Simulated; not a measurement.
**AlN3H6 + H2: a complex and its separated parts**

The complex below is one end of an elementary step. How strongly is it bound against its free parts?

The runs use an electronic-structure code, Gaussian basis; PBE0-D4/def2-TZVP structures, single points in def2-TZVPP, no counterpoise correction.

Levels: SPW92, PBE-D4, BLYP-D4, r2SCAN-D4, B97M-V, PBE0-D4, B3LYP-D4, r2SCAN0-D4, BHLYP-D4, CAM-B3LYP-D4, wB97X-V, wB97M-V, B2PLYP, PBE-QIDH, RPA on PBE, Hartree-Fock, MP2, CCSD, CCSD(T).

Correlated methods freeze the cores. B3LYP uses VWN-RPA correlation. B2PLYP carries no dispersion term here.

94 further runs of the same task are left out: 94 set aside as unsound or not needed.

### Step 1. The starting structure

The complex: 12 atoms, charge 0, spin multiplicity 1.

Atoms are counted from 1 here; the program's logs count them from 0.

Bond lengths: Al1–N2 1.773 Å, Al1–N3 1.770 Å, Al1–N4 1.770 Å, N2–H7 1.006 Å, N2–H8 1.006 Å, N3–H9 1.006 Å, N3–H10 1.006 Å, N4–H11 1.006 Å, N4–H12 1.006 Å, H5–H6 0.749 Å. Angles: N2–Al1–N3 120.0°, N2–Al1–N4 119.6°, N3–Al1–N4 120.3°, Al1–N2–H7 124.8°, Al1–N2–H8 125.0°, H7–N2–H8 110.0°, Al1–N3–H9 125.0°, Al1–N3–H10 125.0°, H9–N3–H10 110.0°, Al1–N4–H11 124.8°, Al1–N4–H12 125.1°, H11–N4–H12 110.1°.

Coordinates:

```
Al   -0.6108   -0.2312    0.0604
N     0.0795    1.2818    0.6745
N    -1.7420   -0.2004   -1.3009
N    -0.1525   -1.7690    0.8072
H     2.6915    1.1416   -0.2156
H     3.4138    1.1362   -0.4140
H     0.5360    1.3850    1.5652
H    -0.0020    2.1779    0.2244
H    -2.1931    0.6249   -1.6574
H    -2.0255   -1.0053   -1.8334
H     0.6190   -1.8929    1.4407
H    -0.6137   -2.6487    0.6489
```

Its parts: AlN3H6 holds atoms 1, 2, 3, 4, 7, 8, 9, 10, 11, 12; H2 holds atoms 5, 6. Each part counts its atoms afresh in its own runs.

### Step 2. Relaxing AlN3H6 alone

The input, relax-a/in.yaml:

```yaml
crystal:
  periodic: [false, false, false]
  atoms:
    - {symbol: Al, position_ang: [-0.610830, -0.231168, 0.060370]}
    - {symbol: N, position_ang: [0.079492, 1.281825, 0.674535]}
    - {symbol: N, position_ang: [-1.742003, -0.200391, -1.300872]}
    - {symbol: N, position_ang: [-0.152520, -1.768963, 0.807239]}
    - {symbol: H, position_ang: [0.535977, 1.384982, 1.565216]}
    - {symbol: H, position_ang: [-0.002007, 2.177867, 0.224364]}
    - {symbol: H, position_ang: [-2.193073, 0.624944, -1.657405]}
    - {symbol: H, position_ang: [-2.025505, -1.005265, -1.833433]}
    - {symbol: H, position_ang: [0.619046, -1.892943, 1.440675]}
    - {symbol: H, position_ang: [-0.613675, -2.648692, 0.648869]}
basis:
  gaussian: {orbitals: def2-TZVP}
hamiltonian: {xc: pbe0, dispersion: d4}
relax: {f_tol: 0.005, max_steps: 200}
```

Launch:

```
> dft run in.yaml --threads 4 --pin off --events-out ev --progress --plain --max-ram 9574MiB
```

The runs that follow: Relaxing H2 alone; SPW92/def2-TZVPP; PBE-D4/def2-TZVPP; BLYP-D4/def2-TZVPP; r2SCAN-D4/def2-TZVPP; B97M-V/def2-TZVPP; PBE0-D4/def2-TZVPP; B3LYP-D4/def2-TZVPP; r2SCAN0-D4/def2-TZVPP; BHLYP-D4/def2-TZVPP; CAM-B3LYP-D4/def2-TZVPP; wB97X-V/def2-TZVPP; wB97M-V/def2-TZVPP; B2PLYP/def2-TZVPP; PBE-QIDH/def2-TZVPP; RPA on PBE/def2-TZVPP; CCSD(T)/def2-TZVPP; Vibrations of AlN3H6; Vibrations of H2.

**Question.** What will these runs give? Wanted: complex less parts, CCSD(T)/def2-TZVPP; with zero-point energy; largest T1 diagnostic.

As calculated:

| quantity | value |
| --- | --- |
| complex less parts, CCSD(T)/def2-TZVPP | -2.78 kJ/mol |
| with zero-point energy | +2.72 kJ/mol |
| largest T1 diagnostic | 0.011 |

In words: At CCSD(T) the complex lies 2.78 kJ/mol below its parts. The functionals run from PBE-QIDH, off by +0.16 kJ/mol, to SPW92, off by -5.58 kJ/mol, against CCSD(T). Mean unsigned error by rung: LDA 5.58, GGA 2.16, meta-GGA 1.10, hybrid 1.13, range-separated hybrid 0.90, double hybrid 0.47 kJ/mol. PBE-D4 gives a relative energy 2.94 kJ/mol too low, an error of 106 % of the reference. No counterpoise was applied, and triple zeta lacks some correlation, so the CCSD(T) reference has a basis error of its own, and close matches with it are partly luck.

Time and hardware: 160 of the runs behind this (inputs of 2 to 12 atoms) took 0.1 s to 2.1 min of wall time each (median 2.1 s), on 4 threads of Arm Neoverse V1. For example: PBE-D4/def2-TZVPP (7 runs), 0.1 to 1.9 s each; BHLYP-D4/def2-TZVPP (7 runs), 0.1 to 2.4 s each; r2SCAN-D4/def2-TZVPP (7 runs), 0.35 to 4.1 s each; B97M-V/def2-TZVPP (7 runs), 0.2 to 8.5 s each; wB97M-V/def2-TZVPP (7 runs), 0.2 to 7.5 s each; PBE0-D4/def2-TZVP vibrational analysis (7 runs), 0.2 s to 2.1 min each. This isn't a like-for-like benchmark. The hosts were shared, and the program was a development build.
